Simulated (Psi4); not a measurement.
# HF/aug-cc-pVTZ (density fitting, sweep point 9) run of SF6 (sulfur hexafluoride)

Aim: the vertical ionisation energy of SF6 (sulfur hexafluoride) at HF/aug-cc-pVTZ (density fitting, sweep point 9), from 2 runs. 

The results are computed with Psi4 1.11.

## Step 1: The molecule

SF6: 7 atoms, total charge 0, spin state singlet. As SMILES, `FS(F)(F)(F)(F)F`. The coordinates come from a PBE0-D4/def2-TZVP relaxation.

Bond lengths: F1–S2 1.565 Å, S2–F3 1.565 Å, S2–F4 1.565 Å, S2–F5 1.565 Å, S2–F6 1.565 Å, S2–F7 1.565 Å. Some angles: F1–S2–F3 90.0°, F1–S2–F4 90.0°, F1–S2–F5 180.0°, F1–S2–F6 90.0°, F1–S2–F7 90.0°, F3–S2–F4 180.0°, F3–S2–F5 90.0°, F3–S2–F6 90.0°, F3–S2–F7 90.0°, F4–S2–F5 90.0°.

## Step 2: The energy at HF/aug-cc-pVTZ (density fitting, sweep point 9)

File calc.py:

```python
import psi4

psi4.set_memory('1600 MB')
psi4.set_num_threads(1)
psi4.core.set_output_file('output.dat', False)

m = psi4.geometry("""
0 1
F     -0.566040    -1.308390     0.646140
S      0.000000     0.000000     0.000000
F      1.164640     0.012530     1.045590
F     -1.164600    -0.012550    -1.045640
F      0.565990     1.308430    -0.646120
F     -0.879260     0.858880     0.969040
F      0.879260    -0.858900    -0.969010
symmetry c1
""")

options = {'basis': 'aug-cc-pVTZ', 'puream': True, 'scf_type': 'df'}
psi4.set_options(options)

energy_value = psi4.energy('hf')
print('E =', round(energy_value, 9))
```

Launch:

```sh
$ python calc.py
```

output.dat:

```text
[...]
  Running in c1 symmetry.
[...]
  Nuclear repulsion =  565.564093798421709
[...]
  Multiplicity = 1
[...]
  Nalpha       = 35
  Nbeta        = 35
[...]
    Number of basis functions: 326
[...]
   @DF-RHF iter   1:  -994.03116428634917    6.37487e-01   2.77659e-03 DIIS/ADIIS
[...]
   @DF-RHF iter   7:  -994.31071091497870   -1.51375e-07   2.21189e-07 DIIS
[...]
    Orbital Energies [Eh]
    ---------------------
    Doubly Occupied:
       1A    -92.457257     2A    -26.381031     3A    -26.381031
       4A    -26.381007     5A    -26.381006     6A    -26.381005
       7A    -26.380959     8A     -9.387953     9A     -7.076554
      10A     -7.076554    11A     -7.076554    12A     -1.834064
      13A     -1.706958    14A     -1.706957    15A     -1.706955
      16A     -1.653195    17A     -1.653193    18A     -1.093115
      19A     -0.918066    20A     -0.918065    21A     -0.918065
      22A     -0.827322    23A     -0.827321    24A     -0.827320
      25A     -0.732935    26A     -0.732933    27A     -0.725911
      28A     -0.725910    29A     -0.725909    30A     -0.713441
      31A     -0.713441    32A     -0.713440    33A     -0.676784
      34A     -0.676784    35A     -0.676784
[...]
  @DF-RHF Final Energy:  -994.31071091497870
   => Energetics <=
    Nuclear Repulsion Energy =            565.5640937984217089
    One-Electron Energy =               -2508.2181380780448308
    Two-Electron Energy =                 948.3433333646444225
    Total Energy =                       -994.3107109149786993
[...]
 Multipole Moments:
 ------------------------------------------------------------------------------------
     Multipole            Electronic (a.u.)      Nuclear  (a.u.)        Total (a.u.)
 ------------------------------------------------------------------------------------
 L = 1.  Multiply by 2.5417464519 to convert [e a0] to [Debye]
 Dipole X            :          0.0000100            0.0000021            0.0000121
 Dipole Y            :         -0.0000090            0.0000000           -0.0000090
 Dipole Z            :          0.0000007            0.0000000            0.0000007
 Magnitude           :                                                    0.0000151
[...]
```

The script printed:

```text
E = -994.310710915
```

Run time: 14 s. Hardware: 1 thread of AMD EPYC 7B13 (Zen 3), shared host; peak memory 1.1 GiB.

## Step 3: The doublet cation

File f6s.py:

```python
import psi4

psi4.set_memory(1600000000)
psi4.set_num_threads(1)
psi4.set_output_file('psi4.out', False)

mol = psi4.geometry("""
1 2
F     -0.566040    -1.308390     0.646140
S      0.000000     0.000000     0.000000
F      1.164640     0.012530     1.045590
F     -1.164600    -0.012550    -1.045640
F      0.565990     1.308430    -0.646120
F     -0.879260     0.858880     0.969040
F      0.879260    -0.858900    -0.969010
symmetry c1
""")

psi4.set_options({
    'basis': 'aug-cc-pVTZ',
    'reference': 'uhf',
    'puream': True,
    'scf_type': 'df',
    'maxiter': 100,
})

e_tot, wfn = psi4.energy("scf", molecule=mol, return_wfn=True)
print(f'total energy {e_tot:.8f} hartree = {e_tot * 27.211386:.5f} eV')
```

Launch:

```sh
$ python f6s.py
```

psi4.out:

```text
[...]
  Running in c1 symmetry.
[...]
  Nuclear repulsion =  565.564093798421709
[...]
  Multiplicity = 2
[...]
  Nalpha       = 35
  Nbeta        = 34
[...]
    Number of basis functions: 326
[...]
   @DF-UHF iter   1:  -993.35994350726719    1.30871e+00   2.82464e-03 DIIS/ADIIS
[...]
   @DF-UHF iter  15:  -993.68816728710237   -7.66118e-07   5.07356e-07 DIIS
[...]
   @S^2 Observed:                7.859184094E-01
[...]
    Orbital Energies [Eh]
    ---------------------
    Alpha Occupied:
       1A    -92.735733     2A    -26.723967     3A    -26.723958
       4A    -26.723861     5A    -26.723854     6A    -26.631143
       7A    -26.631142     8A     -9.665967     9A     -7.355007
      10A     -7.355005    11A     -7.353369    12A     -2.133693
      13A     -2.032870    14A     -2.032783    15A     -1.983444
      16A     -1.950721    17A     -1.918825    18A     -1.376985
      19A     -1.222121    20A     -1.222088    21A     -1.178609
      22A     -1.166931    23A     -1.109978    24A     -1.109926
      25A     -1.065339    26A     -1.065263    27A     -1.048988
      28A     -1.041347    29A     -1.034785    30A     -1.000251
      31A     -0.989943    32A     -0.967728    33A     -0.967718
      34A     -0.948287    35A     -0.948264
[...]
  @DF-UHF Final Energy:  -993.68816728710237
   => Energetics <=
    Nuclear Repulsion Energy =            565.5640937984217089
    One-Electron Energy =               -2488.3111167925485461
    Two-Electron Energy =                 929.0588557070244633
    Total Energy =                       -993.6881672871023738
  UHF NO Occupations:
  HONO-2 :   33  A 1.9945312
  HONO-1 :   34  A 1.9942259
  HONO-0 :   35  A 1.0000000
  LUNO+0 :   36  A 0.0057741
  LUNO+1 :   37  A 0.0054688
[...]
 Multipole Moments:
 ------------------------------------------------------------------------------------
     Multipole            Electronic (a.u.)      Nuclear  (a.u.)        Total (a.u.)
 ------------------------------------------------------------------------------------
 L = 1.  Multiply by 2.5417464519 to convert [e a0] to [Debye]
 Dipole X            :         -0.0000649            0.0000021           -0.0000628
 Dipole Y            :          0.0000575            0.0000000            0.0000575
 Dipole Z            :          0.0000818            0.0000000            0.0000818
 Magnitude           :                                                    0.0001181
[...]
```

The script printed:

```text
total energy -993.68816729 hartree = -27039.63228 eV
```

It took 30 s on 1 thread of AMD EPYC 7B13 (Zen 3), shared host; peak memory 1.1 GiB.

## Step 4: Summary of results

Level: HF/aug-cc-pVTZ (density fitting, sweep point 9).

```
                                          quantity          value
                         singlet SF6: total energy  -994.31071 Eh
                        singlet SF6: dipole moment         0.00 D
                          singlet SF6: HOMO energy      -18.42 eV
                          singlet SF6: LUMO energy        1.89 eV
                        singlet SF6: HOMO–LUMO gap       20.31 eV
                      doublet cation: total energy  -993.68817 Eh
doublet cation: HOMO energy (highest over α and β)      -23.02 eV
 doublet cation: LUMO energy (lowest over α and β)      -15.49 eV
                              doublet cation: ⟨S²⟩          0.786
vertical ionisation energy (to the doublet cation)      16.940 eV
```

What this shows: Removing an electron at fixed nuclei costs 16.94 eV (391 kcal/mol). −ε(HOMO) before ionisation, 18.42 eV, is 1.48 eV above this ionisation energy.
